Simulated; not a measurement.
# Ti3Mo: which structure is lowest

Which of 2 starting structures gives the lowest energy for Ti3Mo? Each is relaxed alike.

Method: DFT PBE, scalar-relativistic, plane waves, PAW.

1 further run of the same task is left out (it didn't finish).

### 1 Starting point

The structure is cubic, space group Pm-3m (No. 221). The conventional cell has a = 3.848 Å, b = 3.848 Å, c = 3.848 Å, α = 90.00°, β = 90.00°, γ = 90.00°. Around Ti (site symmetry 4/mmm) lie 8 Ti at 2.72 Å and 4 Mo at 2.72 Å. Around Mo (site symmetry m-3m) lie 12 Ti at 2.72 Å.

As a file:

```
Ti Mo
1.0
     3.84840    0.00000    0.00000
     0.00000    3.84840    0.00000
     0.00000    0.00000    3.84840
Ti Mo
3 1
Direct
  0.00000 0.50000 0.50000
  0.50000 0.00000 0.50000
  0.50000 0.50000 0.00000
  0.00000 0.00000 0.00000
```

This is candidate A: Cu3Au (L1_2) type (Pm-3m, No. 221).

### 2 A first look at the start (candidate A)

The input, input.yaml:

```yaml
crystal:
  lattice:
    - [3.8484023875, 0.0, 0.0]
    - [0.0, 3.8484023875, 0.0]
    - [0.0, 0.0, 3.8484023875]
  atoms:
    - { symbol: Ti, position: [0.0, 0.5, 0.5] }
    - { symbol: Ti, position: [0.5, 0.0, 0.5] }
    - { symbol: Ti, position: [0.5, 0.5, 0.0] }
    - { symbol: Mo, position: [0.0, 0.0, 0.0] }
basis:
  ecutwfc: 420
kpoints:
  mp_grid: { grid: [6, 6, 6] }
hamiltonian:
  xc: pbe
scf:
  occupations: { method: gaussian, width: 0.1 }
  lower_state_search: "off"
output:
  forces: true
  stress: true
  eigenvalues: true
```

Launch:

```sh
> dft run input.yaml --threads 1 --pin off --max-ram 2560MiB --backend cpu --events-out ev --progress --plain --runs-dir out
```

Standard output, shortened:

```text
Warning: RAYON_NUM_THREADS=1 ignored (pool sized by the plan → 1); use --threads N
[...]
Pseudopotentials: kind: paw
Pseudopotential: Ti, paw, valence charge 12, recommended cutoff 420 eV (normal), Ti.paw
Pseudopotential: Mo, paw, valence charge 14, recommended cutoff 420 eV (normal), Mo.paw
Functional definition: PBE
[...]
Crystal: 4 atoms, lattice volume = 56.996 Å³
Basis set: ecut = 420 eV, 1141 PW (Γ), exchange–correlation on 54×54×54 points (8 copies of the dense FFT grid, shifted against one another)
Bands: 30, of which v1, the nominal top of the filled ones, is band 25 counted from 1 (24 counted from 0)
Symmetry: 48 space group operations
Space group: Pm-3m (ITA 221), of the structure as read, at distance tolerance 3.8e-5 Å
[...]
SCF converged after 6 iterations
Free energy (F): -12453.784179 eV
[...]
E sigma→0 (E₀):  -12453.770243 eV
Entropy (-TS):   -0.027874 eV (-6.968 meV/atom)
Fermi energy:    18.351232 eV
[...]
--- Forces (eV/Å), atoms counted from 1 ---
  atom   1  Ti     0.00000000    -0.00000000    -0.00000000
  atom   2  Ti     0.00000000    -0.00000000    -0.00000000
  atom   3  Ti     0.00000000    -0.00000000    -0.00000000
  atom   4  Mo     0.00000000    -0.00000000    -0.00000000
[...]
--- Stress (GPa, compression-positive) ---
       29.007817      -0.000000       0.000000
       -0.000000      29.007817       0.000000
        0.000000       0.000000      29.007817
  P = ⅓ Tr σ = 29.0078 GPa (290.078 kbar)
--- Band table (eV; the first three rows and the last of 20) ---
[...]
```

It took 4.3 s on 1 thread of Intel Xeon at 2.70GHz, shared host; peak memory 0.36 GiB.

The probe gives pressure 29.0 GPa, largest force 0.00 eV/Å, gap on this mesh none (metal). Stress or forces are large, so a loose relaxation on a coarse mesh comes first.

[end of part 1 of 4]
